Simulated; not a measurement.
# SiI3: a trial structure relaxed, part 2 of 3

Aim: relax a trial structure of SiI3 and see where it ends.

DFT PBE, scalar-relativistic, plane waves, PAW. Earlier steps stand in the parts before.

## 3. Coarse relaxation

input.yaml

```yaml
crystal:
  lattice:
    - [6.869895, 0.0, 0.0]
    - [-3.434947, 5.949503, 0.0]
    - [0.0, 0.0, 14.0]
  atoms:
    - { symbol: Si, position: [0.0, 0.0, 0.5] }
    - { symbol: I, position: [0.5, 0.0, 0.5] }
    - { symbol: I, position: [0.0, 0.5, 0.5] }
    - { symbol: I, position: [0.5, 0.5, 0.5] }
  periodic: [true, true, false]
basis:
  ecutwfc: 420
kpoints:
  mp_grid: { grid: [3, 3, 1] }
hamiltonian:
  xc: pbe
scf:
  occupations: { method: gaussian, width: 0.1 }
  lower_state_search: "off"
output:
  forces: true
  stress: true
  eigenvalues: true
relax:
  adjacent_minimum: "off"
  f_tol: 0.04
  max_steps: 70
  cell: { stress_2d_tol: 0.16 }
```

Started as:

```bash
$ dft run input.yaml --threads 1 --pin off --max-ram 2048MiB --backend cpu --events-out ev --progress --plain --runs-dir out
```

Log:

```text
Warning: crystal.periodic: the lattice vector that does not repeat stood 0.000° off the slab's normal, 14.000 Å along it as the deck builds it. The run solves the slab on a vector along the normal, 23.800 Å long, with every atom where it was (on the deck's vector they left 14.00 Å outside them, and the widest stretch free of ions among them is 0.00 Å). A fractional position that the run reports is one of the run's cell, which starts as this one, and not of the deck's: it goes into a deck with that cell's vectors. The slab on that cell runs as it stands in a deck that lists each atom with its symbol and moment, types crystal.periodic and leaves out crystal.checkpoint, crystal.saddle_side, crystal.structure_sha256, crystal.space_group, crystal.setting, crystal.reduce_to_primitive, crystal.supercell, crystal.defects and each atom's wyckoff. Where those keys changed the vectors of the plane, lay the indices of each lattice_plane and lattice_line anew on these rows. Along the normal they count this vector already. An outside_sphere can name other atoms there (type this run's as sites). In the order of the run's atom list the slab is: crystal.lattice: [[6.869895, 0.0, 0.0], [-3.434947, 5.949503, 0.0], [0.0, -0.0, 23.8]]; position: [0.0, 0.0, 0.2941176470588235]; position: [0.5, 0.0, 0.2941176470588235]; position: [0.0, 0.5, 0.2941176470588235]; position: [0.5, 0.5, 0.2941176470588235];
Warning: RAYON_NUM_THREADS=1 ignored (pool sized by the plan → 1); use --threads N
crystal.periodic: the lattice vector that does not repeat stood 0.000° off the slab's normal, 14.000 Å along it as the deck builds it. The run solves the slab on a vector along the normal, 23.800 Å long, with every atom where it was (on the deck's vector they left 14.00 Å outside them, and the widest stretch free of ions among them is 0.00 Å). A fractional position that the run reports is one of the run's cell, which starts as this one, and not of the deck's: it goes into a deck with that cell's vectors. The slab on that cell runs as it stands in a deck that lists each atom with its symbol and moment, types crystal.periodic and leaves out crystal.checkpoint, crystal.saddle_side, crystal.structure_sha256, crystal.space_group, crystal.setting, crystal.reduce_to_primitive, crystal.supercell, crystal.defects and each atom's wyckoff. Where those keys changed the vectors of the plane, lay the indices of each lattice_plane and lattice_line anew on these rows. Along the normal they count this vector already. An outside_sphere can name other atoms there (type this run's as sites). In the order of the run's atom list the slab is: crystal.lattice: [[6.869895, 0.0, 0.0], [-3.434947, 5.949503, 0.0], [0.0, -0.0, 23.8]]; position: [0.0, 0.0, 0.2941176470588235]; position: [0.5, 0.0, 0.2941176470588235]; position: [0.0, 0.5, 0.2941176470588235]; position: [0.5, 0.5, 0.2941176470588235];
Engine: dft, x86_64-unknown-linux-gnu
Pseudopotentials: kind: paw
Pseudopotential: Si, paw, valence charge 4, recommended cutoff 420 eV (normal), Si.paw
Pseudopotential: I, paw, valence charge 17, recommended cutoff 420 eV (normal), I.paw
Functional definition: PBE
  parameter kappa = 0.804
  parameter beta = 0.06672455060314922
  exchange = pbe_x(kappa = kappa, mu = beta*pi^2/3)
  correlation = pbe_c(beta = beta)
Crystal: 4 atoms, lattice volume = 972.765 Å³
Basis set: ecut = 420 eV, 19039 PW (Γ), exchange–correlation on 96×96×320 points (8 copies of the dense FFT grid, shifted against one another)
Bands: 33, of which v1, the nominal top of the filled ones, is band 28 counted from 1 (27 counted from 0)
Symmetry: 24 space group operations
Space group: P6/mmm (ITA 191), of the structure as read, at distance tolerance 9.9e-5 Å
k-points: 3 of 9
Non-local potential: Si, projectors of the file, l = 0: 2, l = 1: 2, l = 2: 2
Non-local potential: I, projectors of the file, l = 0: 2, l = 1: 2, l = 2: 2, l = 3: 2
PAW form: soft (Blöchl's): semilocal exchange-correlation on the pseudo side does not see the compensation charge
PAW one-centre angular grid: Si, 110 points (default); XC on 64 Gauss nodes
PAW one-centre angular grid: I, 590 points (default); XC on 64 Gauss nodes
Initial density: superposition of atomic densities (neutral atoms: chi_scale 0, normalization atom), corrected by the library's trained network
Initial wavefunctions: pseudopotential atomic-orbital guess
Functional: x = pbe(κ = 0.804, μ = 0.2195149727645171), c = pbe(β = 0.06672455060314922)
SCF iter   1: F=—  HF=-23171.642004 eV  |F-HF|=—  |Δ(HF+E_count)|=         —  Δρ=3.48e-3  dr2=3.29e-1  ethr=1.77e-3  ⟨swp⟩=17.0  Hψ=611  notcnv=0
preconditioner: auto → LDOS  [metal: Δε(μ)=0.018 eV  Ē_g=7.378 eV  σ=0.100 eV  W_gap=0.10  n_scr=66 (ndim 8)  ℏωp=6.0 eV  f_vac=0.800  D(μ)=9.88/eV (n_scr^D=52)  β→1.0]
SCF iter   2: F=—  HF=-23171.602080 eV  |F-HF|=—  |Δ(HF+E_count)|=   3.99e-2  Δρ=2.04e-3  dr2=8.19e-2  ethr=5.98e-4  ⟨swp⟩=5.3  Hψ=175  notcnv=0  defer=1
SCF iter   3: F=—  HF=-23171.593802 eV  |F-HF|=—  |Δ(HF+E_count)|=   8.28e-3  Δρ=1.35e-3  dr2=5.91e-2  ethr=1.49e-4  ⟨swp⟩=2.7  Hψ=154  notcnv=0
SCF iter   4: F=—  HF=-23171.600806 eV  |F-HF|=—  |Δ(HF+E_count)|=   7.00e-3  Δρ=2.32e-3  dr2=1.99e-1  ethr=1.08e-4  ⟨swp⟩=2.0  Hψ=129  notcnv=0  recentre
SCF iter   5: F=—  HF=-23171.593012 eV  |F-HF|=—  |Δ(HF+E_count)|=   7.79e-3  Δρ=6.79e-4  dr2=1.48e-2  ethr=1.08e-4  ⟨swp⟩=2.0  Hψ=134  notcnv=0
SCF iter   6: F=—  HF=-23171.592340 eV  |F-HF|=—  |Δ(HF+E_count)|=   6.72e-4  Δρ=1.08e-4  dr2=3.74e-4  ethr=2.69e-5  ⟨swp⟩=2.0  Hψ=134  notcnv=0
SCF iter   7: F=—  HF=-23171.592333 eV  |F-HF|=—  |Δ(HF+E_count)|=   7.11e-6  Δρ=2.19e-5  dr2=6.04e-6  ethr=6.80e-7  ⟨swp⟩=2.7  Hψ=128  notcnv=0
SCF iter   8: F=—  HF=-23171.592277 eV  |F-HF|=—  |Δ(HF+E_count)|=   5.58e-5  Δρ=1.98e-5  dr2=1.40e-5  ethr=1.10e-8  ⟨swp⟩=3.3  Hψ=177  notcnv=0
SCF iter   9: F=—  HF=-23171.592277 eV  |F-HF|=—  |Δ(HF+E_count)|=   3.61e-7  Δρ=2.01e-6  dr2=1.18e-7  ethr=1.10e-8  ⟨swp⟩=2.0  Hψ=102  notcnv=0
SCF iter  10: F=-23171.592277 eV  HF=-23171.592277 eV  |F-HF|=5.52e-9  |Δ(HF+E_count)|=   6.73e-9  Δρ=2.91e-7  dr2=1.02e-9  ethr=1.82e-10  ⟨swp⟩=20.0  Hψ=547  notcnv=0
SCF 1 converged in 10 iterations: F = -23171.592277 eV  dr2 = 1.02e-9
relax step   1: F+E_penalty+E_count = -23171.59227677 eV  Δ(F+E_penalty+E_count) = +0.000e0 eV  max|allowed force component| = 1.489e-29 eV/Å  Δτ_max = 0.0000 Å  P = -1.403 N/m  Ω = 972.765 Å³  fix = [c, alpha, beta]  reactions: c -0.000 N/m  (10 SCF iters, dr2 threshold 1.00e-7 eV, accepted)
Crystal: 4 atoms, lattice volume = 935.551 Å³
Basis set: ecut = 420 eV, 18343 PW (Γ), exchange–correlation on 96×96×320 points (8 copies of the dense FFT grid, shifted against one another)
Initial density: handed on by an earlier stage of this run
Initial wavefunctions: those handed on with the density
iter 1 solved again at ethr=2.00e-4 eV; its pass at ethr=3.10e-3 eV (dr2=1.10e-1 eV) is discarded
SCF iter   1: F=—  HF=-23171.727700 eV  |F-HF|=—  |Δ(HF+E_count)|=         —  Δρ=1.65e-3  dr2=1.09e-1  ethr=2.00e-4  ⟨swp⟩=2.0  Hψ=513  notcnv=0
preconditioner: auto → LDOS  [metal: Δε(μ)=0.022 eV  Ē_g=7.544 eV  σ=0.100 eV  W_gap=0.12  n_scr=66 (ndim 8)  ℏωp=6.0 eV  f_vac=0.796  D(μ)=9.88/eV (n_scr^D=52)  β→1.0]
SCF iter   2: F=—  HF=-23171.718734 eV  |F-HF|=—  |Δ(HF+E_count)|=   8.97e-3  Δρ=1.84e-3  dr2=8.61e-2  ethr=1.97e-4  ⟨swp⟩=2.0  Hψ=141  notcnv=0
SCF iter   3: F=—  HF=-23171.711530 eV  |F-HF|=—  |Δ(HF+E_count)|=   7.20e-3  Δρ=6.40e-4  dr2=6.95e-3  ethr=1.56e-4  ⟨swp⟩=1.7  Hψ=138  notcnv=0
SCF iter   4: F=—  HF=-23171.709818 eV  |F-HF|=—  |Δ(HF+E_count)|=   1.71e-3  Δρ=2.47e-4  dr2=1.49e-3  ethr=1.26e-5  ⟨swp⟩=2.0  Hψ=144  notcnv=0
SCF iter   5: F=—  HF=-23171.710004 eV  |F-HF|=—  |Δ(HF+E_count)|=   1.86e-4  Δρ=2.80e-4  dr2=2.86e-3  ethr=2.70e-6  ⟨swp⟩=2.3  Hψ=147  notcnv=0
SCF iter   6: F=—  HF=-23171.709890 eV  |F-HF|=—  |Δ(HF+E_count)|=   1.15e-4  Δρ=6.50e-5  dr2=1.06e-4  ethr=2.70e-6  ⟨swp⟩=1.0  Hψ=99  notcnv=0
SCF iter   7: F=—  HF=-23171.709847 eV  |F-HF|=—  |Δ(HF+E_count)|=   4.24e-5  Δρ=6.20e-5  dr2=1.19e-4  ethr=1.94e-7  ⟨swp⟩=2.0  Hψ=143  notcnv=0
SCF iter   8: F=—  HF=-23171.709847 eV  |F-HF|=—  |Δ(HF+E_count)|=   1.79e-7  Δρ=3.71e-5  dr2=4.33e-5  ethr=1.94e-7  ⟨swp⟩=1.3  Hψ=117  notcnv=0
SCF iter   9: F=—  HF=-23171.709846 eV  |F-HF|=—  |Δ(HF+E_count)|=   1.26e-6  Δρ=1.59e-5  dr2=8.00e-6  ethr=7.88e-8  ⟨swp⟩=1.7  Hψ=114  notcnv=0
SCF iter  10: F=-23171.709845 eV  HF=-23171.709845 eV  |F-HF|=1.42e-7  |Δ(HF+E_count)|=   3.66e-7  Δρ=2.49e-6  dr2=1.84e-7  ethr=7.27e-10  ⟨swp⟩=16.0  Hψ=554  notcnv=0
SCF 2 converged in 10 iterations: F = -23171.709845 eV  dr2 = 1.84e-7
relax step   2: F+E_penalty+E_count = -23171.70984521 eV  Δ(F+E_penalty+E_count) = -1.176e-1 eV  max|allowed force component| = 1.065e-24 eV/Å  Δτ_max = 0.0000 Å  P = -0.974 N/m  Ω = 935.551 Å³  energy of the carried Pulay correction = +5.595e-4 eV  fix = [c, alpha, beta]  reactions: c -0.000 N/m  (10 SCF iters, dr2 threshold 4.00e-7 eV, accepted)
Crystal: 4 atoms, lattice volume = 858.586 Å³
Basis set: ecut = 420 eV, 16807 PW (Γ), exchange–correlation on 96×96×320 points (8 copies of the dense FFT grid, shifted against one another)
iter 1 solved again at ethr=2.51e-4 eV; its pass at ethr=3.10e-3 eV (dr2=1.38e-1 eV) is discarded
SCF iter   1: F=—  HF=-23171.814487 eV  |F-HF|=—  |Δ(HF+E_count)|=         —  Δρ=1.84e-3  dr2=1.36e-1  ethr=2.51e-4  ⟨swp⟩=2.0  Hψ=633  notcnv=0
preconditioner: auto → LDOS  [insulator: Δε(μ)=0.273 eV  Ē_g=8.045 eV  σ=0.100 eV  W_gap=0.56  n_scr=66 (ndim 8)  ℏωp=6.3 eV  f_vac=0.796  D(μ)=9.91/eV (n_scr^D=52)  ε∞_Penn≈1.6  β→1.0]
SCF iter   2: F=—  HF=-23171.785689 eV  |F-HF|=—  |Δ(HF+E_count)|=   2.88e-2  Δρ=1.53e-3  dr2=3.65e-2  ethr=2.47e-4  ⟨swp⟩=2.7  Hψ=137  notcnv=0
SCF iter   3: F=—  HF=-23171.784594 eV  |F-HF|=—  |Δ(HF+E_count)|=   1.10e-3  Δρ=1.02e-3  dr2=3.20e-2  ethr=6.63e-5  ⟨swp⟩=2.3  Hψ=161  notcnv=0
SCF iter   4: F=—  HF=-23171.776765 eV  |F-HF|=—  |Δ(HF+E_count)|=   7.83e-3  Δρ=2.90e-4  dr2=1.25e-3  ethr=5.82e-5  ⟨swp⟩=2.7  Hψ=142  notcnv=0
SCF iter   5: F=—  HF=-23171.777158 eV  |F-HF|=—  |Δ(HF+E_count)|=   3.92e-4  Δρ=1.06e-4  dr2=1.23e-4  ethr=2.28e-6  ⟨swp⟩=3.7  Hψ=244  notcnv=0
SCF iter   6: F=—  HF=-23171.777162 eV  |F-HF|=—  |Δ(HF+E_count)|=   4.69e-6  Δρ=2.64e-5  dr2=9.26e-6  ethr=2.23e-7  ⟨swp⟩=3.3  Hψ=205  notcnv=0
SCF iter   7: F=—  HF=-23171.777172 eV  |F-HF|=—  |Δ(HF+E_count)|=   1.00e-5  Δρ=1.24e-5  dr2=1.97e-6  ethr=1.68e-8  ⟨swp⟩=3.3  Hψ=221  notcnv=0
SCF iter   8: F=-23171.777172 eV  HF=-23171.777172 eV  |F-HF|=1.19e-7  |Δ(HF+E_count)|=   5.58e-8  Δρ=2.78e-6  dr2=8.60e-8  ethr=7.27e-10  ⟨swp⟩=10.3  Hψ=664  notcnv=0
SCF 3 converged in 8 iterations: F = -23171.777172 eV  dr2 = 8.60e-8
relax step   3: F+E_penalty+E_count = -23171.77717240 eV  Δ(F+E_penalty+E_count) = -6.733e-2 eV  max|allowed force component| = 6.109e-25 eV/Å  Δτ_max = 0.0000 Å  P = +0.490 N/m  Ω = 858.586 Å³  energy of the carried Pulay correction = +1.789e-3 eV  fix = [c, alpha, beta]  reactions: c +0.000 N/m  (8 SCF iters, dr2 threshold 4.00e-7 eV, accepted)
Crystal: 4 atoms, lattice volume = 878.518 Å³
Basis set: ecut = 420 eV, 17059 PW (Γ), exchange–correlation on 96×96×320 points (8 copies of the dense FFT grid, shifted against one another)
iter 1 solved again at ethr=1.04e-4 eV; its pass at ethr=3.10e-3 eV (dr2=5.73e-2 eV) is discarded
SCF iter   1: F=—  HF=-23171.794404 eV  |F-HF|=—  |Δ(HF+E_count)|=         —  Δρ=1.25e-3  dr2=5.74e-2  ethr=1.04e-4  ⟨swp⟩=2.0  Hψ=521  notcnv=0
preconditioner: auto → LDOS  [insulator: Δε(μ)=0.607 eV  Ē_g=8.049 eV  σ=0.100 eV  W_gap=0.52  n_scr=66 (ndim 8)  ℏωp=6.3 eV  f_vac=0.797  D(μ)=12.64/eV (n_scr^D=66)  ε∞_Penn≈1.6  β→1.0]
SCF iter   2: F=—  HF=-23171.790206 eV  |F-HF|=—  |Δ(HF+E_count)|=   4.20e-3  Δρ=5.45e-4  dr2=8.99e-3  ethr=1.04e-4  ⟨swp⟩=1.7  Hψ=118  notcnv=0
SCF iter   3: F=—  HF=-23171.789669 eV  |F-HF|=—  |Δ(HF+E_count)|=   5.37e-4  Δρ=3.88e-4  dr2=4.51e-3  ethr=1.63e-5  ⟨swp⟩=2.0  Hψ=119  notcnv=0
SCF iter   4: F=—  HF=-23171.789325 eV  |F-HF|=—  |Δ(HF+E_count)|=   3.44e-4  Δρ=1.76e-4  dr2=8.89e-4  ethr=8.20e-6  ⟨swp⟩=2.0  Hψ=116  notcnv=0
SCF iter   5: F=—  HF=-23171.789256 eV  |F-HF|=—  |Δ(HF+E_count)|=   6.82e-5  Δρ=2.29e-5  dr2=5.48e-6  ethr=1.62e-6  ⟨swp⟩=2.3  Hψ=133  notcnv=0
SCF iter   6: F=—  HF=-23171.789221 eV  |F-HF|=—  |Δ(HF+E_count)|=   3.56e-5  Δρ=8.84e-6  dr2=8.33e-7  ethr=9.97e-9  ⟨swp⟩=3.7  Hψ=215  notcnv=0
SCF iter   7: F=-23171.789221 eV  HF=-23171.789221 eV  |F-HF|=8.66e-8  |Δ(HF+E_count)|=   4.27e-7  Δρ=2.29e-6  dr2=6.50e-8  ethr=7.27e-10  ⟨swp⟩=14.0  Hψ=579  notcnv=0
SCF 4 converged in 7 iterations: F = -23171.789221 eV  dr2 = 6.50e-8
relax step   4: F+E_penalty+E_count = -23171.78922138 eV  Δ(F+E_penalty+E_count) = -1.205e-2 eV  max|allowed force component| = 6.008e-25 eV/Å  Δτ_max = 0.0000 Å  P = +0.002 N/m  Ω = 878.518 Å³  energy of the carried Pulay correction = +1.461e-3 eV  fix = [c, alpha, beta]  reactions: c +0.000 N/m  (7 SCF iters, dr2 threshold 4.00e-7 eV, accepted)
Basis set: ecut = 420 eV, 17059 PW (Γ), exchange–correlation on 90×90×320 points (8 copies of the dense FFT grid, shifted against one another)
Initial wavefunctions: pseudopotential atomic-orbital guess (no wavefunctions were taken with the density)
iter 1 solved again at ethr=3.41e-7 eV; its pass at ethr=3.10e-3 eV (dr2=1.87e-4 eV) is discarded
SCF iter   1: F=—  HF=-23171.787842 eV  |F-HF|=—  |Δ(HF+E_count)|=         —  Δρ=2.89e-5  dr2=1.14e-6  ethr=3.41e-7  ⟨swp⟩=6.3  Hψ=1013  notcnv=0
preconditioner: auto → LDOS  [metal: Δε(μ)=0.023 eV  Ē_g=7.114 eV  σ=0.100 eV  W_gap=0.13  n_scr=66 (ndim 8)  ℏωp=5.9 eV  f_vac=0.797  D(μ)=10.52/eV (n_scr^D=52)  β→1.0]
SCF iter   2: F=—  HF=-23171.787788 eV  |F-HF|=—  |Δ(HF+E_count)|=   5.42e-5  Δρ=5.88e-6  dr2=1.51e-7  ethr=2.07e-9  ⟨swp⟩=3.7  Hψ=231  notcnv=0
SCF iter   3: F=—  HF=-23171.787788 eV  |F-HF|=—  |Δ(HF+E_count)|=   8.28e-8  Δρ=1.53e-6  dr2=3.79e-8  ethr=2.74e-10  ⟨swp⟩=3.0  Hψ=220  notcnv=0
SCF iter   4: F=—  HF=-23171.787788 eV  |F-HF|=—  |Δ(HF+E_count)|=   1.37e-9  Δρ=4.21e-7  dr2=3.30e-9  ethr=6.89e-11  ⟨swp⟩=3.7  Hψ=235  notcnv=0
SCF iter   5: F=—  HF=-23171.787788 eV  |F-HF|=—  |Δ(HF+E_count)|=   3.96e-9  Δρ=2.48e-7  dr2=2.05e-9  ethr=6.01e-12  ⟨swp⟩=2.0  Hψ=134  notcnv=0
SCF iter   6: F=-23171.787788 eV  HF=-23171.787788 eV  |F-HF|=4.15e-10  |Δ(HF+E_count)|=  8.11e-10  Δρ=1.07e-7  dr2=3.27e-10  ethr=1.00e-12  ⟨swp⟩=11.0  Hψ=581  notcnv=0
SCF 5 converged in 6 iterations: F = -23171.787788 eV  dr2 = 3.27e-10
relax step   5: F+E_penalty+E_count = -23171.78778793 eV  Δ(F+E_penalty+E_count) = +1.433e-3 eV  max|allowed force component| = 5.993e-25 eV/Å  Δτ_max = 0.0000 Å  P = +0.001 N/m  Ω = 878.518 Å³  fix = [c, alpha, beta]  reactions: c +0.000 N/m  stress off target by 1.20e-3 N/m on what of the cell is left free  SCF on the basis re-selected at this cell (its energy is not comparable with the rows above)  (6 SCF iters)
basis re-selected at this cell: Δ(F+E_penalty+E_count) = +1.433e-3 eV, ΔP = -0.001 N/m vs the last step (what re-selecting the basis moved, of the pressure what is left beyond the Pulay correction that the steps carried, after the strain that the cell walked since its last selection, with what the two solves' SCF thresholds leave and, on support functions, any second-order correction that the steps lacked; it is no measure of the basis error at this ecutwfc). The dense FFT grid was sized anew with the basis: this SCF ran on 45×45×160 points, the steps before it on 48×48×160, so part of this shift can come from that change (see relax.cell in the input reference). This SCF's stress stands 1.20e-3 N/m from its target on what of the cell is left free (relax.cell.stress_2d_tol is 1.60e-1 N/m) and its largest allowed force component is 5.99e-25 eV/Å (relax.f_tol is 4.00e-2 eV/Å): within both
SCF converged after 6 iterations
Free energy (F): -23171.787788 eV
Harris-Foulkes:  -23171.787788 eV  (|F-HF|=4.15e-10)
Internal energy: -23171.735215 eV  (E = F + TS)
E sigma→0 (E₀):  -23171.761501 eV
Entropy (-TS):   -0.052573 eV (-13.143 meV/atom)
Fermi energy:    -4.653099 eV
--- Per-component energies (eV) ---
  E_band       = -1772.846012
  E_kinetic    = 599.431423
  E_local      = -45082.612884  (includes V_loc(G=0)·N_el)
  E_nonlocal   = -250.183261
  E_hartree    = 22314.679854
  E_xc         = -435.915492
  E_vxc        = -427.453437  (∫ρ·V_xc dr)
  E_paw        = -14954.719961  (= ΣΔE_a)
  E_vpaw       = -1241.386741  (= ΣTr[D̂ρ^β])
  E_aug_tail   = -0.000019  (compensation charges beyond the density's cutoff)
  E_ewald      = 14637.585126
  E_smearing   = -0.052573  (= −TS)
  E_closure    = -0.000000  (closes the sum)
  Σ components = -23171.787788   (vs F -23171.787788, Δ=0.00e0)
--- Forces (eV/Å), atoms counted from 1 ---
  atom   1  Si    -0.00000000     0.00000000     0.00000000
  atom   2  I      0.00000000    -0.00000000     0.00000000
  atom   3  I      0.00000000    -0.00000000     0.00000000
  atom   4  I      0.00000000    -0.00000000     0.00000000
  max |Σ_I F_I| component: 2.82e-25 eV/Å
--- 2D stress c σ (N/m, compression-positive) ---
        0.001200       0.000000       0.000000
        0.000000       0.001200       0.000000
        0.000000       0.000000       0.000000
  P = ½ c Tr σ = 0.0012 N/m
--- Band table (eV) ---
  k-point 0: bands = ["-50.5097", "-50.5066", "-50.5066", "-50.4930", "-50.4930", "-50.4825", "-50.3603", "-50.3541", "-50.3541", "-50.3152", "-50.3152", "-50.3128", "-50.2843", "-50.2763", "-50.2763", "-19.0252", "-17.1451", "-17.1451", "-11.6201", "-10.8436", "-10.0618", "-10.0618", "-8.4909", "-6.5939", "-6.5939", "-5.2064", "-4.5163", "-4.5163", "-4.3667", "-1.7863 (-1.7863°)", "-1.7863 (-1.7863°)", "-1.2193", "-0.2022"]
  k-point 1: bands = ["-50.5078", "-50.5045", "-50.5014", "-50.4969", "-50.4939", "-50.4868", "-50.3590", "-50.3554", "-50.3541", "-50.3153", "-50.3148", "-50.3134", "-50.2827", "-50.2781", "-50.2764", "-18.7097", "-17.6928", "-17.1842", "-12.2735", "-9.8656", "-9.2430", "-8.3320", "-8.1424", "-7.1335", "-6.7864", "-6.6346", "-6.3118", "-4.6339", "-4.4799", "-4.0557", "-2.3628", "-0.7043", "0.2857"]
  k-point 2: bands = ["-50.5041", "-50.5032", "-50.5032", "-50.4953", "-50.4927", "-50.4927", "-50.3572", "-50.3572", "-50.3541", "-50.3153", "-50.3141", "-50.3141", "-50.2804", "-50.2804", "-50.2765", "-18.2321", "-18.2321", "-17.2600", "-12.3534", "-9.0474", "-9.0474", "-7.6288", "-7.6288", "-7.1461", "-7.1461", "-7.0607", "-6.8166", "-5.5851", "-4.6572", "-4.0044", "-4.0044", "0.3008", "0.3008"]
  ° read free of the cell's end (the report's vacuum.weakly_bound_levels)
--- Relaxed structure (4 steps of the walk, 4 accepted, 1 SCFs on fresh bases) ---
  F+E_penalty+E_count = -23171.78778793 eV   max|allowed force component| = 5.993e-25 eV/Å   (the final SCF, on the basis selected at the relaxed cell)
  cell:  # Å, volume = 878.5183 Å³
    - [6.528623417290901, -2.7433480953400194e-7, 0.0]
    - [-3.2643114710645365, 5.653953868283299, 0.0]
    - [0.0, 0.0, 23.8]
  atoms:
    - { symbol: Si, position: [1.0777417516159034e-36, -1.3487990909738138e-36, 0.2941176470588235] }
    - { symbol: I, position: [0.5, 3.308722450212111e-24, 0.2941176470588235] }
    - { symbol: I, position: [0.0, 0.5, 0.2941176470588235] }
    - { symbol: I, position: [0.5, 0.5, 0.2941176470588235] }
```

It took 46 s on 1 thread of Intel Xeon at 2.60GHz (Ice Lake), shared host; peak memory 0.9 GiB.

Relaxation path:

```tsv
step	energy from step 1 (eV/cell)	largest force component (eV/Å)	area (Å²)
1	0.0000	0.0000	40.872
2	-0.1176	0.0000	39.309
3	-0.1849	0.0000	36.075
4	-0.1969	0.0000	36.913
5	-0.1955	0.0000	36.913
```

Step 1 is the start. The plane-wave basis is chosen anew at step 5, where the geometry repeats and the energy can jump. The program itself set the box along c to 23.8 Å, to cut off the images.

```tsv
	before	after
a (Å)	6.870	6.529
b (Å)	6.870	6.529
γ (°)	120.0	120.0
area (Å²/atom)	10.22	9.23
thickness between outermost nuclei (Å)	0.00	0.00
shortest distance (Å)	3.435	3.264
layer group	p6/mmm (No. 80)	p6/mmm (No. 80)
```

(Part 2 of 3 ends here.)
